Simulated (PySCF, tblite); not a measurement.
**C4H12BNP2: geometry, infrared bands and NMR shifts**

Wanted: the infrared bands and NMR shifts of C4H12BNP2 (`PB(P)N1CCCC1`), by calculation.

Programs: tblite 0.8.0 and PySCF 2.14.0, with density-fitted response routines of our own. Each step states its level of theory. These are calculated values for one molecule in the gas phase, unless marked as measured. Atoms count from 0, in the outputs and in this text.

## Step 1: The starting structure

20 atoms, charge 0, multiplicity 1; geometry from: force field or distance geometry start.

Bonds of the start (Å): P0–B1 1.94, B1–P2 1.93, B1–N3 1.54, N3–C4 1.46, C4–C5 1.53, C5–C6 1.52, C6–C7 1.53, C7–N3 1.45, P0–H8 1.45, P0–H9 1.46, P2–H10 1.44, P2–H11 1.45, C4–H12 1.11, C4–H13 1.11, C5–H14 1.11, C5–H15 1.10, C6–H16 1.12, C6–H17 1.11, C7–H18 1.11, C7–H19 1.11.

## Step 2: Optimising the geometry with GFN2-xTB

The job: settings as JSON, then the geometry in Å.

```
{"job": {"kind": "relax", "xc": "GFN2-xTB", "basis": "xTB"}, "charge": 0, "multiplicity": 1}
P      2.938400     0.301500     1.409300
B      1.550600     0.288300     0.047900
P      2.035100     0.693900    -1.773000
N      0.109900    -0.053800     0.453700
C     -0.412300    -1.245800    -0.214900
C     -1.932100    -1.115300    -0.210200
C     -2.205200     0.362000     0.049600
C     -0.832500     1.019300     0.181900
H      2.536900    -0.979600     1.969500
H      2.135200     1.096500     2.340000
H      3.172200    -0.192500    -1.786900
H      2.778700     1.881400    -1.416100
H     -0.073100    -1.297000    -1.271500
H     -0.086800    -2.166300     0.308200
H     -2.359300    -1.726100     0.612100
H     -2.364800    -1.438400    -1.165800
H     -2.773700     0.480700     1.005100
H     -2.789300     0.805100    -0.779600
H     -0.833900     1.759800     1.011300
H     -0.599100     1.536900    -0.773700
```

Command:

```bash
OMP_NUM_THREADS=1 python probes_run.py task.json out
```

The driver reads the jobs from task.json and runs them one after another.

The program printed:

```text
step      E/eV     max force
  0    -648.62329    1.719
  1    -648.79461    0.838
  2    -648.87560    0.784
  3    -648.89863    0.444
  4    -648.93204    0.430
  5    -648.94671    0.404
  6    -648.95941    0.205
  7    -648.96211    0.110
  8    -648.96420    0.110
  9    -648.96587    0.133
 10    -648.96784    0.121
 11    -648.96977    0.100
 12    -648.97164    0.087
 13    -648.97311    0.087
 14    -648.97436    0.088
 15    -648.97561    0.080
 16    -648.97690    0.086
 17    -648.97802    0.063
 18    -648.97901    0.080
 19    -648.98020    0.094
 20    -648.98197    0.095
 21    -648.98441    0.130
 22    -648.98702    0.148
 23    -648.98920    0.122
 24    -648.99085    0.124
 25    -648.99220    0.107
 26    -648.99337    0.089
 27    -648.99432    0.119
 28    -648.99521    0.122
 29    -648.99617    0.114
 30    -648.99714    0.114
 31    -648.99803    0.079
 32    -648.99883    0.073
 33    -648.99970    0.067
 34    -649.00071    0.086
 35    -649.00171    0.105
 36    -649.00253    0.093
 37    -649.00324    0.068
 38    -649.00401    0.096
 39    -649.00495    0.127
 40    -649.00605    0.132
 41    -649.00720    0.106
 42    -649.00826    0.079
 43    -649.00927    0.082
 44    -649.01025    0.091
 45    -649.01116    0.080
 46    -649.01197    0.065
 47    -649.01265    0.051
 48    -649.01327    0.064
 49    -649.01387    0.064
 50    -649.01437    0.058
 51    -649.01472    0.042
 52    -649.01501    0.040
 53    -649.01531    0.054
 54    -649.01561    0.051
 55    -649.01583    0.039
 56    -649.01594    0.021
 57    -649.01600    0.026
 58    -649.01615    0.038
 59    -649.01637    0.054
 60    -649.01669    0.062
 61    -649.01710    0.049
 62    -649.01778    0.077
 63    -649.01963    0.158
 64    -649.01776    0.454
 65    -649.02486    0.242
 66    -649.03086    0.309
 67    -649.01255    0.162
 68    -649.00403    0.328
 69    -649.01124    0.175
 70    -649.00962    0.206
 71    -649.02016    0.251
 72    -649.00252    0.353
 73    -649.02469    0.428
 74    -649.01312    0.998
 75    -649.06061    0.543
 76    -649.07938    0.589
 77    -649.14228    0.946
 78    -649.21697    1.076
 79    -649.30154    1.113
 80    -649.36608    1.033
 81    -649.45291    0.804
 82    -649.51427    0.530
 83    -649.55376    0.596
 84    -649.58396    0.577
 85    -649.62050    0.504
 86    -649.67542    0.519
 87    -649.72974    0.579
 88    -649.79073    0.599
 89    -649.82703    0.551
 90    -649.86324    0.431
 91    -649.89595    0.519
 92    -649.91207    1.114
 93    -649.96300    0.661
 94    -650.00258    0.344
 95    -650.02287    0.374
 96    -650.03920    0.450
 97    -650.05550    0.349
 98    -650.07162    0.306
 99    -650.10475    0.334
100    -650.12880    0.334
101    -650.14710    0.433
102    -650.15632    0.431
103    -650.18047    0.282
104    -650.19457    0.276
105    -650.21409    0.309
106    -650.23206    0.371
107    -650.24976    0.320
108    -650.26426    0.279
109    -650.27455    0.231
110    -650.28302    0.163
111    -650.29142    0.178
112    -650.29995    0.229
113    -650.30795    0.262
114    -650.31568    0.205
115    -650.32236    0.190
116    -650.32808    0.251
117    -650.33351    0.280
118    -650.34216    0.249
119    -650.34837    0.132
120    -650.35179    0.109
121    -650.35362    0.099
122    -650.35540    0.115
123    -650.35753    0.127
124    -650.35942    0.086
125    -650.36060    0.072
126    -650.36141    0.061
127    -650.36241    0.066
128    -650.36407    0.100
129    -650.36661    0.127
130    -650.36967    0.112
131    -650.37214    0.100
132    -650.37365    0.064
133    -650.37442    0.057
134    -650.37499    0.051
135    -650.37554    0.045
136    -650.37601    0.047
137    -650.37648    0.049
138    -650.37696    0.041
139    -650.37749    0.052
140    -650.37808    0.063
141    -650.37878    0.073
142    -650.37965    0.080
143    -650.38085    0.081
144    -650.38252    0.091
145    -650.38461    0.092
146    -650.38666    0.090
147    -650.38829    0.077
148    -650.38960    0.091
149    -650.39097    0.095
150    -650.39232    0.083
151    -650.39362    0.080
152    -650.39443    0.059
153    -650.39500    0.053
154    -650.39531    0.039
155    -650.39552    0.025
156    -650.39568    0.030
157    -650.39583    0.028
158    -650.39599    0.021
159    -650.39614    0.027
160    -650.39630    0.034
161    -650.39649    0.038
162    -650.39673    0.040
163    -650.39700    0.047
164    -650.39729    0.051
165    -650.39768    0.053
166    -650.39823    0.062
167    -650.39891    0.058
168    -650.39956    0.050
169    -650.40008    0.049
170    -650.40047    0.051
171    -650.40084    0.043
172    -650.40123    0.037
173    -650.40163    0.043
174    -650.40185    0.035
175    -650.40203    0.022
176    -650.40219    0.022
177    -650.40234    0.022
178    -650.40251    0.027
179    -650.40272    0.032
180    -650.40298    0.033
181    -650.40323    0.036
182    -650.40341    0.025
183    -650.40354    0.020
184    -650.40363    0.019
185    -650.40370    0.018
186    -650.40376    0.013
187    -650.40380    0.017
188    -650.40386    0.019
189    -650.40390    0.015
190    -650.40393    0.010
191    -650.40396    0.012
192    -650.40398    0.012
193    -650.40401    0.012
194    -650.40405    0.014
195    -650.40409    0.015
196    -650.40414    0.016
197    -650.40419    0.020
198    -650.40426    0.026
199    -650.40434    0.026
200    -650.40444    0.020
201    -650.40453    0.018
202    -650.40460    0.016
203    -650.40466    0.014
204    -650.40471    0.013
205    -650.40474    0.010
```

Along the way: (not every step is listed)

```csv
step,energy from step 0 (eV),largest force (eV/Å)
0,0.0000,1.7188
1,-0.1713,0.8375
2,-0.2523,0.7845
3,-0.2753,0.4444
4,-0.3088,0.4301
5,-0.3234,0.4037
6,-0.3361,0.2053
7,-0.3388,0.1102
8,-0.3409,0.1103
27,-0.3710,0.1188
46,-0.3887,0.0653
65,-0.4016,0.2421
84,-0.9607,0.5765
103,-1.5572,0.2819
122,-1.7321,0.1154
141,-1.7555,0.0730
160,-1.7730,0.0337
179,-1.7794,0.0320
198,-1.7810,0.0262
200,-1.7812,0.0201
201,-1.7812,0.0179
202,-1.7813,0.0156
203,-1.7814,0.0142
204,-1.7814,0.0132
205,-1.7814,0.0102
```

Close pairs (by a distance rule), those that changed most:

```csv
bond,before (Å),after (Å),change (Å)
B1–N3,1.535,1.377,-0.158
P0–H9,1.464,1.385,-0.079
P0–H8,1.455,1.385,-0.070
P2–H11,1.446,1.385,-0.061
P2–H10,1.442,1.384,-0.058
C6–H16,1.118,1.088,-0.030
P0–B1,1.944,1.921,-0.024
C5–H14,1.110,1.090,-0.019
```

The end geometry stands in the next job.

## Step 3: Vibrational analysis with GFN2-xTB

The job: settings as JSON, then the geometry in Å.

```
{"job": {"kind": "ir", "xc": "GFN2-xTB", "basis": "xTB"}, "charge": 0, "multiplicity": 1}
P      2.225808     1.526809     1.283939
B      1.513103     0.214486     0.076220
P      2.676573    -0.829694    -1.039580
N      0.151102     0.021029     0.006937
C     -0.520552    -0.915830    -0.886713
C     -1.954141    -0.999306    -0.371990
C     -2.182872     0.410384     0.166125
C     -0.838360     0.724877     0.815048
H      3.441789     0.902772     1.506674
H      1.663738     1.019462     2.443792
H      3.690543     0.106929    -1.142079
H      2.119221    -0.471819    -2.255683
H     -0.501095    -0.523350    -1.911835
H     -0.005059    -1.880475    -0.884921
H     -2.021509    -1.724339     0.439768
H     -2.657967    -1.278370    -1.152601
H     -3.006967     0.469766     0.873669
H     -2.375666     1.098765    -0.657512
H     -0.809614     0.343712     1.844139
H     -0.613224     1.794873     0.843568
```

The program printed:

```text
mode    cm-1     km/mol
  1      59.6      0.50
  2      94.0      0.26
  3     109.5      3.04
  4     129.8      7.05
  5     164.9     10.38
  6     215.5      3.27
  7     222.1      2.58
  8     247.4      0.03
  9     330.2      0.45
 10     348.7      1.31
 11     389.3     22.19
 12     577.4      1.80
 13     617.7      9.00
 14     670.7      3.73
 15     710.2      8.54
 16     752.0      5.86
 17     757.9      7.19
 18     851.2     52.30
 19     854.4      3.95
 20     878.0      1.78
 21     922.0      0.00
 22     940.3      1.58
 23     988.7      1.10
 24    1016.7      1.38
 25    1090.3      1.35
 26    1110.0      1.98
 27    1136.3     13.46
 28    1141.2     27.87
 29    1142.1     20.67
 30    1160.4      0.01
 31    1175.4     21.09
 32    1215.4      6.63
 33    1218.8     14.43
 34    1286.2      0.29
 35    1309.8      0.63
 36    1313.9      0.22
 37    1316.9      3.41
 38    1449.7    192.81
 39    1476.4      0.76
 40    1479.2      7.68
 41    1482.7      0.19
 42    1495.3      1.13
 43    2286.2      7.82
 44    2298.1    189.27
 45    2369.9    111.08
 46    2383.2    184.06
 47    2890.1      5.69
 48    2891.6     60.33
 49    2948.1     10.01
 50    2949.9     43.71
 51    2990.1      0.24
 52    3002.6     69.45
 53    3025.0     30.68
 54    3029.4     47.27
```

Which atoms move in the most intense modes:

```
cm⁻¹  km/mol                                 atoms
 851    52.3                               B1 67 %
1450   192.8                      N3 48 %, B1 36 %
2298   189.3  H11 37 %, H10 28 %, H9 17 %, H8 15 %
2370   111.1  H8 35 %, H9 27 %, H10 19 %, H11 16 %
2383   184.1  H10 39 %, H11 23 %, H8 22 %, H9 13 %
2892    60.3                    H18 63 %, H12 24 %
3003    69.5                    H14 50 %, H17 42 %
3029    47.3                    H15 75 %, H16 15 %
```

## Step 4: Nuclear shieldings: PBE0/pcSseg-1

Same as in step 3 but for these lines:

```diff
@@ -1,2 +1,2 @@
-{"job": {"kind": "ir", "xc": "GFN2-xTB", "basis": "xTB"}, "charge": 0, "multiplicity": 1}
+{"job": {"kind": "nmr", "xc": "PBE0", "basis": "pcSseg-1"}, "charge": 0, "multiplicity": 1}
 P      2.225808     1.526809     1.283939
```

With the program's defaults for keys left out, this is: GIAO PBE0/pcSseg-1 NMR shielding, non-relativistic, gas phase.

The program printed:

```text
coarse grid: 17184 points
cycle   1  E = -921.3044650257  dE =  9.245e-01  |g| = 3.273e-01  |ddm| = 3.955e+00
cycle   2  E = -921.3055684104  dE = -1.103e-03  |g| = 3.326e-01  |ddm| = 7.556e-01
cycle   3  E = -921.3350942820  dE = -2.953e-02  |g| = 7.733e-02  |ddm| = 4.384e-01
cycle   4  E = -921.3362966260  dE = -1.202e-03  |g| = 3.331e-02  |ddm| = 1.012e-01
cycle   5  E = -921.3365267279  dE = -2.301e-04  |g| = 7.671e-03  |ddm| = 3.058e-02
cycle   6  E = -921.3365400627  dE = -1.333e-05  |g| = 2.040e-03  |ddm| = 9.739e-03
cycle   7  E = -921.3365409220  dE = -8.593e-07  |g| = 3.944e-04  |ddm| = 2.648e-03
final grid: 155352 points
cycle   8  E = -921.3832590233  dE = -4.583e-05  |g| = 8.596e-03  |ddm| = 3.945e-02
cycle   9  E = -921.3832436194  dE =  1.540e-05  |g| = 1.165e-02  |ddm| = 1.922e-02
cycle  10  E = -921.3832781793  dE = -3.456e-05  |g| = 1.570e-03  |ddm| = 1.183e-02
cycle  11  E = -921.3832786894  dE = -5.101e-07  |g| = 2.920e-04  |ddm| = 1.347e-03
cycle  12  E = -921.3832787066  dE = -1.713e-08  |g| = 5.033e-05  |ddm| = 2.673e-04
cycle  13  E = -921.3832787071  dE = -5.261e-10  |g| = 1.488e-05  |ddm| = 7.251e-05
converged SCF energy = -921.3832787071

GIAO shielding tensors (ppm)
atom      isotropic    diamagn.    paramagn.     s11        s22        s33       span
  0 P      564.921     968.303    -403.382    503.278    567.399    624.085    120.807
  1 B       53.378     199.612    -146.234     17.452     26.897    115.785     98.333
  2 P      565.156     968.301    -403.145    503.419    567.676    624.373    120.954
  3 N      110.245     325.769    -215.523     -9.226    159.167    180.795    190.021
  4 C      131.667     246.234    -114.567    100.016    131.295    163.690     63.674
  5 C      156.131     250.529     -94.399    133.062    166.456    168.873     35.811
  6 C      156.122     250.559     -94.437    133.085    166.386    168.895     35.810
  7 C      131.670     246.247    -114.577     99.896    131.393    163.722     63.827
  8 H       30.066      31.212      -1.145     24.374     28.813     37.012     12.638
  9 H       29.937      30.992      -1.056     24.427     28.469     36.914     12.487
 10 H       30.085      31.223      -1.138     24.384     28.838     37.032     12.648
 11 H       29.952      30.995      -1.044     24.456     28.458     36.941     12.486
 12 H       28.413      31.678      -3.264     23.073     28.274     33.892     10.819
 13 H       28.271      31.214      -2.943     22.634     29.813     32.366      9.732
 14 H       29.832      30.910      -1.078     25.315     27.692     36.488     11.173
 15 H       29.781      29.444       0.337     25.205     26.898     37.239     12.034
 16 H       29.773      29.447       0.326     25.210     26.884     37.223     12.013
 17 H       29.827      30.905      -1.078     25.312     27.681     36.489     11.177
 18 H       28.403      31.689      -3.286     23.044     28.299     33.866     10.822
 19 H       28.276      31.224      -2.948     22.633     29.822     32.372      9.739
```

Run time: 2 min. Hardware: 1 thread of Intel Xeon at 2.50GHz, shared host; peak memory 1 GiB.

Shifts follow as δ = σ(reference) − σ, with reference shieldings (ppm) from runs at the same level and on the same kind of geometry: ¹H TMS 31.72, ¹³C TMS 186.9, ¹⁵N NH3 267.7, ³¹P H3PO4 318.4, ¹¹B BF3·OEt2 100.1. The references are single molecules in the gas phase, so shifts against H2O, NH3, PH3, H3PO4 or CFCl3 are not on the usual liquid scales and can be off by tens of ppm. Atoms listed in one row are averaged.

```
             atoms                                      environment  σ (ppm)  δ (ppm)  δ scaled to CDCl3
            C4, C7                              sp3 CH2 bonded to N    131.7     55.3               52.0
            C5, C6                                sp3 CH2 in a ring    156.1     30.8               28.1
H12, H13, H18, H19               hydrogen on an sp3 CH2 bonded to N    28.34     3.38               3.29
H14, H15, H16, H17                 hydrogen on an sp3 CH2 in a ring    29.80     1.91               1.91
  H8, H9, H10, H11             hydrogen on a phosphorus bonded to B    30.01     1.71                  –
            P0, P2                      phosphorus bonded to B, 2 H    565.0   -246.7                  –
                B1                           boron bonded to N, 2 P     53.4     46.7                  –
                N3  nitrogen bonded to 2 C, B, in a 5-membered ring    110.2    157.5                  –
```

The scaled column applies a straight-line fit of computed shieldings to shifts measured in CDCl3 (root-mean-square error 0.16 ppm for H, 1.9 ppm for C).

Charges from the same density, by scheme (e):

```
 atoms  Mulliken    IAO  Hirshfeld  ESP fit
P0, P2     -0.12   0.05      -0.02    -0.45
    B1      0.13  -0.14       0.04     0.17
    N3     -0.65  -0.21      -0.11    -0.06
C4, C7      0.01  -0.15      -0.02    -0.04
C5, C6     -0.25  -0.26      -0.07    -0.10
```

Mayer bond orders: P0–B1 1.04, B1–P2 1.04, B1–N3 1.32, N3–C4 0.92, C4–C5 1.03, C5–C6 1.04, C6–C7 1.03, C7–N3 0.92.

Ring of atoms N3, C4, C5, C6, C7: NICS(0) -5.5, NICS(1) -3.2, NICS(1)zz -3.6 ppm (means of both faces).

## Step 5: Summary of results

| quantity | value |
| --- | --- |
| strongest single infrared mode (GFN2-xTB) | 1450 cm⁻¹, 193 km/mol |
| zero-point energy (GFN2-xTB) | 98.5 kcal/mol |
| ¹³C shifts against TMS (PBE0/pcSseg-1, means over atoms taken as alike) | 55.3, 30.8 ppm |
| ¹H shifts against TMS (PBE0/pcSseg-1, means over atoms taken as alike) | 3.38, 1.91, 1.71 ppm |
| ³¹P shifts against H3PO4 (PBE0/pcSseg-1, means over atoms taken as alike) | -246.7 ppm |
| ¹¹B shifts against BF3·OEt2 (PBE0/pcSseg-1) | 46.7 ppm |
| ¹⁵N shifts against NH3 (PBE0/pcSseg-1) | 157.5 ppm |

What this shows: Relaxing lowered the energy by 1.781 eV in 205 steps; the close pair that moved most is B1–N3, from 1.535 to 1.377 Å. No mode is imaginary among the 54: a minimum at this level. The strongest single mode, at 1450 cm⁻¹, moves mainly N3 and B1. Unscaled tight-binding wavenumbers are off by several per cent, some by more. Its intensities can rank the bands wrongly. The most deshielded hydrogen is H12, H13, H18, H19 (mean) (hydrogen on an sp3 CH2 bonded to N), at 3.38 ppm: its carbon carries N, an electronegative neighbour. At PBE0/pcSseg-1: The widest tensor belongs to N3: span 190 ppm, with a paramagnetic part of -216 ppm.
